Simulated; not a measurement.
# C4H6O3: geometry at several levels, part 2 of 3

The task, for C4H6O3: geometry at several levels.

Gaussian bases. The steps go on from the part before.

## Step 5: Relaxation, LDA/def2-SVP

Contents of input.yaml:

```yaml
crystal:
  periodic: [false, false, false]
  atoms:
    - { symbol: C, position_ang: [-2.32401821, 0.39313856, 0.90882147] }
    - { symbol: C, position_ang: [-1.22409072, 0.16953574, -0.10083911] }
    - { symbol: O, position_ang: [-1.34518057, 0.11535186, -1.2951887] }
    - { symbol: O, position_ang: [-0.01234667, 0.03694111, 0.59698619] }
    - { symbol: C, position_ang: [1.22653619, -0.1798258, -0.02834943] }
    - { symbol: C, position_ang: [2.28395152, -0.26933232, 1.04547946] }
    - { symbol: O, position_ang: [1.39693765, -0.27364618, -1.21419485] }
    - { symbol: H, position_ang: [-2.11040291, 1.29952915, 1.50989489] }
    - { symbol: H, position_ang: [-3.28887678, 0.50292569, 0.38447304] }
    - { symbol: H, position_ang: [-2.36854657, -0.45837599, 1.61689174] }
    - { symbol: H, position_ang: [3.26947166, -0.43980755, 0.57897083] }
    - { symbol: H, position_ang: [2.0450704, -1.09401455, 1.74638915] }
    - { symbol: H, position_ang: [2.30000501, 0.66452028, 1.64223533] }
basis:
  gaussian: { orbitals: def2-SVP }
hamiltonian:
  xc: lda
relax:
  f_tol: 0.004
  max_steps: 150
```

Launch:

```
> dft run input.yaml --threads 4 --pin off --max-ram 10240MiB --backend cpu --events-out ev --progress --plain --runs-dir out
```

Log:

```text
Warning: RAYON_NUM_THREADS=4 ignored (pool sized by the plan → 4); use --threads N
The last accepted step is kept in <dir> (removed where the run ends without a failure and the disk answers)
Engine: dft, aarch64-unknown-linux-gnu
Functional definition: SPW92
  exchange = slater_x
  correlation = pw_c
1409 factors; their error is unknown
mean field evaluation 1: about -10282.9260 eV, gradient 8.2e1 eV
mean field evaluation 2: about -10249.5776 eV, gradient 1.5e2 eV
mean field evaluation 4: about -10296.7718 eV, gradient 1.0e1 eV
mean field evaluation 8: about -10296.9545 eV, gradient 3.6e-1 eV
mean field evaluation 16: about -10296.9010 eV, gradient 1.3e-3 eV
mean field -10296.90095176 eV, -378.4041304871 hartree, gradient 3.1e-5 eV, S^2 0.000000; 0 other end points of the search recorded, 0 dependent functions left out
the calculation of the forces begins
reference -10296.90098378 eV, -378.4041316639 hartree; 27, 27 occupied and 101, 101 virtual orbitals, 1409 factors
relax step   1: F+E_penalty+E_count = -10296.90095176 eV  Δ(F+E_penalty+E_count) = +0.000e0 eV  max|allowed force component| = 8.102e-1 eV/Å  Δτ_max = 0.0000 Å  (29 SCF iters, accepted)
these checks for a lower state are left out or cut short: starts, cluster_reference, orbital_swaps, neighbouring_geometries, increment
1409 factors; their error is unknown
mean field -10296.93330860 eV, -378.4053195788 hartree, gradient 1.8e-5 eV, S^2 0.000000; 0 other end points of the search recorded, 0 dependent functions left out
the calculation of the forces begins
reference -10296.93334051 eV, -378.4053207517 hartree; 27, 27 occupied and 101, 101 virtual orbitals, 1409 factors
relax step   2: F+E_penalty+E_count = -10296.93330860 eV  Δ(F+E_penalty+E_count) = -3.236e-2 eV  max|allowed force component| = 3.515e-1 eV/Å  Δτ_max = 0.0304 Å  (31 SCF iters, accepted)
these checks for a lower state are left out or cut short: starts, cluster_reference, orbital_swaps, neighbouring_geometries, increment
1409 factors; their error is unknown
mean field evaluation 32: about -10296.9376 eV, gradient 1.7e-5 eV
mean field -10296.93760204 eV, -378.4054773601 hartree, gradient 1.7e-5 eV, S^2 0.000000; 0 other end points of the search recorded, 0 dependent functions left out
the calculation of the forces begins
reference -10296.93763389 eV, -378.4054785306 hartree; 27, 27 occupied and 101, 101 virtual orbitals, 1409 factors
relax step   3: F+E_penalty+E_count = -10296.93760204 eV  Δ(F+E_penalty+E_count) = -4.293e-3 eV  max|allowed force component| = 1.087e-1 eV/Å  Δτ_max = 0.0135 Å  (33 SCF iters, accepted)
[... from here on, the SCF cycles and remarks between the steps are left out ...]
relax step   4: F+E_penalty+E_count = -10296.93788633 eV  Δ(F+E_penalty+E_count) = -2.843e-4 eV  max|allowed force component| = 9.557e-2 eV/Å  Δτ_max = 0.0116 Å  (31 SCF iters, accepted)
relax step   5: F+E_penalty+E_count = -10296.93822435 eV  Δ(F+E_penalty+E_count) = -3.380e-4 eV  max|allowed force component| = 2.527e-2 eV/Å  Δτ_max = 0.0052 Å  (32 SCF iters, accepted)
relax step   6: F+E_penalty+E_count = -10296.93825934 eV  Δ(F+E_penalty+E_count) = -3.499e-5 eV  max|allowed force component| = 9.509e-3 eV/Å  Δτ_max = 0.0014 Å  (24 SCF iters, accepted)
relax step   7: F+E_penalty+E_count = -10296.93826547 eV  Δ(F+E_penalty+E_count) = -6.124e-6 eV  max|allowed force component| = 1.525e-3 eV/Å  Δτ_max = 0.0008 Å  (23 SCF iters, accepted)
relax step   8: F+E_penalty+E_count = -10296.93833556 eV  Δ(F+E_penalty+E_count) = -7.010e-5 eV  max|allowed force component| = 1.127e-2 eV/Å  Δτ_max = 0.0216 Å  (31 SCF iters, accepted)
relax step   9: F+E_penalty+E_count = -10296.93834970 eV  Δ(F+E_penalty+E_count) = -1.414e-5 eV  max|allowed force component| = 7.362e-3 eV/Å  Δτ_max = 0.0016 Å  (23 SCF iters, accepted)
relax step  10: F+E_penalty+E_count = -10296.93843887 eV  Δ(F+E_penalty+E_count) = -8.917e-5 eV  max|allowed force component| = 3.123e-2 eV/Å  Δτ_max = 0.0159 Å  (31 SCF iters, accepted)
relax step  11: F+E_penalty+E_count = -10296.93970457 eV  Δ(F+E_penalty+E_count) = -1.266e-3 eV  max|allowed force component| = 4.381e-1 eV/Å  Δτ_max = 0.1958 Å  (36 SCF iters, accepted)
relax step  12: F+E_penalty+E_count = -10296.94348826 eV  Δ(F+E_penalty+E_count) = -3.784e-3 eV  max|allowed force component| = 2.091e-1 eV/Å  Δτ_max = 0.0176 Å  (33 SCF iters, accepted)
relax step  13: F+E_penalty+E_count = -10296.95667568 eV  Δ(F+E_penalty+E_count) = -1.319e-2 eV  max|allowed force component| = 9.338e-2 eV/Å  Δτ_max = 0.2000 Å  (37 SCF iters, accepted)
relax step  14: F+E_penalty+E_count = -10296.95868420 eV  Δ(F+E_penalty+E_count) = -2.009e-3 eV  max|allowed force component| = 3.767e-1 eV/Å  Δτ_max = 0.0981 Å  (30 SCF iters, accepted)
relax step  15: F+E_penalty+E_count = -10296.96309857 eV  Δ(F+E_penalty+E_count) = -4.414e-3 eV  max|allowed force component| = 2.757e-1 eV/Å  Δτ_max = 0.0416 Å  (32 SCF iters, accepted)
relax step  16: F+E_penalty+E_count = -10296.96533539 eV  Δ(F+E_penalty+E_count) = -2.237e-3 eV  max|allowed force component| = 2.676e-1 eV/Å  Δτ_max = 0.0631 Å  (30 SCF iters, accepted)
relax step  17: F+E_penalty+E_count = -10296.96971295 eV  Δ(F+E_penalty+E_count) = -4.378e-3 eV  max|allowed force component| = 1.771e-1 eV/Å  Δτ_max = 0.0927 Å  (30 SCF iters, accepted)
relax step  18: F+E_penalty+E_count = -10296.97134880 eV  Δ(F+E_penalty+E_count) = -1.636e-3 eV  max|allowed force component| = 5.234e-2 eV/Å  Δτ_max = 0.0248 Å  (30 SCF iters, accepted)
relax step  19: F+E_penalty+E_count = -10296.97272456 eV  Δ(F+E_penalty+E_count) = -1.376e-3 eV  max|allowed force component| = 8.031e-2 eV/Å  Δτ_max = 0.0370 Å  (32 SCF iters, accepted)
relax step  20: F+E_penalty+E_count = -10296.97447105 eV  Δ(F+E_penalty+E_count) = -1.746e-3 eV  max|allowed force component| = 2.592e-2 eV/Å  Δτ_max = 0.0511 Å  (29 SCF iters, accepted)
relax step  21: F+E_penalty+E_count = -10296.96665293 eV  Δ(F+E_penalty+E_count) = +7.818e-3 eV  max|allowed force component| = 3.633e-1 eV/Å  Δτ_max = 0.1549 Å  (31 SCF iters, rejected (line search))
relax step  22: F+E_penalty+E_count = -10296.97540302 eV  Δ(F+E_penalty+E_count) = -9.320e-4 eV  max|allowed force component| = 4.868e-2 eV/Å  Δτ_max = 0.0468 Å  (29 SCF iters, accepted)
relax step  23: F+E_penalty+E_count = -10296.97280936 eV  Δ(F+E_penalty+E_count) = +2.594e-3 eV  max|allowed force component| = 1.987e-1 eV/Å  Δτ_max = 0.0993 Å  (30 SCF iters, rejected (line search))
relax step  24: F+E_penalty+E_count = -10296.97611866 eV  Δ(F+E_penalty+E_count) = -7.156e-4 eV  max|allowed force component| = 4.927e-2 eV/Å  Δτ_max = 0.0481 Å  (30 SCF iters, accepted)
relax step  25: F+E_penalty+E_count = -10296.97562743 eV  Δ(F+E_penalty+E_count) = +4.912e-4 eV  max|allowed force component| = 1.483e-1 eV/Å  Δτ_max = 0.0475 Å  (30 SCF iters, rejected (line search))
relax step  26: F+E_penalty+E_count = -10296.97646437 eV  Δ(F+E_penalty+E_count) = -3.457e-4 eV  max|allowed force component| = 2.762e-2 eV/Å  Δτ_max = 0.0232 Å  (32 SCF iters, accepted)
relax step  27: F+E_penalty+E_count = -10296.97664689 eV  Δ(F+E_penalty+E_count) = -1.825e-4 eV  max|allowed force component| = 3.562e-2 eV/Å  Δτ_max = 0.0244 Å  (32 SCF iters, accepted)
relax step  28: F+E_penalty+E_count = -10296.97677309 eV  Δ(F+E_penalty+E_count) = -1.262e-4 eV  max|allowed force component| = 3.483e-2 eV/Å  Δτ_max = 0.0208 Å  (31 SCF iters, accepted)
relax step  29: F+E_penalty+E_count = -10296.97688315 eV  Δ(F+E_penalty+E_count) = -1.101e-4 eV  max|allowed force component| = 2.957e-2 eV/Å  Δτ_max = 0.0181 Å  (31 SCF iters, accepted)
relax step  30: F+E_penalty+E_count = -10296.97695495 eV  Δ(F+E_penalty+E_count) = -7.180e-5 eV  max|allowed force component| = 1.396e-2 eV/Å  Δτ_max = 0.0105 Å  (32 SCF iters, accepted)
these checks for a lower state are left out or cut short: starts, cluster_reference, orbital_swaps, neighbouring_geometries, increment
1409 factors; their error is unknown
mean field evaluation 224: about -10296.9770 eV, gradient 9.5e-5 eV
mean field -10296.97697347 eV, -378.4069242334 hartree, gradient 1.2e-5 eV, S^2 0.000000; 0 other end points of the search recorded, 0 dependent functions left out
the calculation of the forces begins
reference -10296.97700607 eV, -378.4069254312 hartree; 27, 27 occupied and 101, 101 virtual orbitals, 1409 factors
relax step  31: F+E_penalty+E_count = -10296.97697347 eV  Δ(F+E_penalty+E_count) = -1.852e-5 eV  max|allowed force component| = 2.989e-3 eV/Å  Δτ_max = 0.0038 Å  (24 SCF iters, accepted)
1409 factors; their error is unknown
mean field -10296.97697347 eV, -378.4069242334 hartree, gradient 1.3e-5 eV, S^2 0.000000; 1 other end points of the search recorded, 0 dependent functions left out
the calculation of the forces begins
reference -10296.97700607 eV, -378.4069254312 hartree; 27, 27 occupied and 101, 101 virtual orbitals, 1409 factors
Total energy: -10296.97700607 eV, -378.4069254312 hartree
Atom 0 at    -2.318565     0.507727     0.826106 Å, force    -0.000011    -0.001143     0.002816 eV/Å
Atom 1 at    -1.196234    -0.092795     0.057695 Å, force    -0.001527     0.000944    -0.002726 eV/Å
Atom 2 at    -1.258829    -0.652249    -0.997542 Å, force    -0.001338     0.000757     0.001286 eV/Å
Atom 3 at    -0.015629     0.047508     0.759563 Å, force    -0.000746    -0.000265     0.002965 eV/Å
Atom 4 at     1.193147     0.102610     0.094801 Å, force     0.001946     0.000146     0.001371 eV/Å
Atom 5 at     2.281551    -0.394098     0.977614 Å, force    -0.000610    -0.000048     0.002989 eV/Å
Atom 6 at     1.300420     0.526623    -1.018326 Å, force     0.001556    -0.000261    -0.002134 eV/Å
Atom 7 at    -2.207485     1.614042     0.824462 Å, force     0.000601    -0.000806    -0.000499 eV/Å
Atom 8 at    -3.282711     0.230455     0.361022 Å, force     0.000764    -0.000620    -0.001069 eV/Å
Atom 9 at    -2.281948     0.185008     1.887134 Å, force    -0.000539     0.000941    -0.001204 eV/Å
Atom 10 at     3.264549    -0.175980     0.520638 Å, force     0.000156     0.000470    -0.001666 eV/Å
Atom 11 at     2.166823    -1.491922     1.111334 Å, force     0.000012     0.000742    -0.000597 eV/Å
Atom 12 at     2.203422     0.060011     1.987068 Å, force    -0.000264    -0.000857    -0.001533 eV/Å
Dipole moment:    -0.015959     0.048649     0.774890 e Å
```

It took 45 s on 4 threads of Arm Neoverse N1, shared host; peak memory 0.17 GiB.

Relaxation path:

```
step  E - E(step 1) (eV)  largest force component (eV/Å)
   1              0.0000                          0.8102
   2             -0.0324                          0.3515
   3             -0.0367                          0.1087
   4             -0.0369                          0.0956
   5             -0.0373                          0.0253
   6             -0.0373                          0.0095
   7             -0.0373                          0.0015
   8             -0.0374                          0.0113
   9             -0.0374                          0.0074
  10             -0.0375                          0.0312
  11             -0.0388                          0.4381
  12             -0.0425                          0.2091
  13             -0.0557                          0.0934
  14             -0.0577                          0.3767
  15             -0.0621                          0.2757
  16             -0.0644                          0.2676
  17             -0.0688                          0.1771
  18             -0.0704                          0.0523
  19             -0.0718                          0.0803
  20             -0.0735                          0.0259
  21             -0.0657                          0.3633
  22             -0.0745                          0.0487
  23             -0.0719                          0.1987
  24             -0.0752                          0.0493
  25             -0.0747                          0.1483
  26             -0.0755                          0.0276
  27             -0.0757                          0.0356
  28             -0.0758                          0.0348
  29             -0.0759                          0.0296
  30             -0.0760                          0.0140
  31             -0.0760                          0.0030
```

Step 1 is the start. Steps 21, 23, 25 were tried and not accepted.

Before: Bond lengths: C1–C2 1.510 Å, C2–O3 1.202 Å, C2–O4 1.405 Å, O4–C5 1.405 Å, C5–C6 1.510 Å, C5–O7 1.202 Å, C1–H8 1.108 Å, C1–H9 1.104 Å, C1–H10 1.108 Å, C6–H11 1.104 Å, C6–H12 1.108 Å, C6–H13 1.108 Å. Angles (14 of 19 angles, heavy atoms first): C1–C2–O3 126.7°, C1–C2–O4 108.1°, O3–C2–O4 125.2°, C2–O4–C5 123.7°, O4–C5–C6 108.1°, O4–C5–O7 125.2°, C6–C5–O7 126.7°, C2–C1–H8 110.1°, C2–C1–H9 109.5°, C2–C1–H10 110.0°, C5–C6–H11 109.5°, C5–C6–H12 110.1°, C5–C6–H13 110.1°, H8–C1–H9 110.2°.

After: Bond lengths: C1–C2 1.487 Å, C2–O3 1.196 Å, C2–O4 1.381 Å, O4–C5 1.381 Å, C5–C6 1.487 Å, C5–O7 1.196 Å, C1–H8 1.112 Å, C1–H9 1.106 Å, C1–H10 1.110 Å, C6–H11 1.106 Å, C6–H12 1.112 Å, C6–H13 1.110 Å. Angles (14 of 19 angles, heavy atoms first): C1–C2–O3 127.3°, C1–C2–O4 110.0°, O3–C2–O4 122.7°, C2–O4–C5 120.5°, O4–C5–C6 110.0°, O4–C5–O7 122.7°, C6–C5–O7 127.3°, C2–C1–H8 109.0°, C2–C1–H9 109.8°, C2–C1–H10 110.6°, C5–C6–H11 109.8°, C5–C6–H12 109.0°, C5–C6–H13 110.6°, H8–C1–H9 109.6°.

(Part 2 of 3 ends here.)
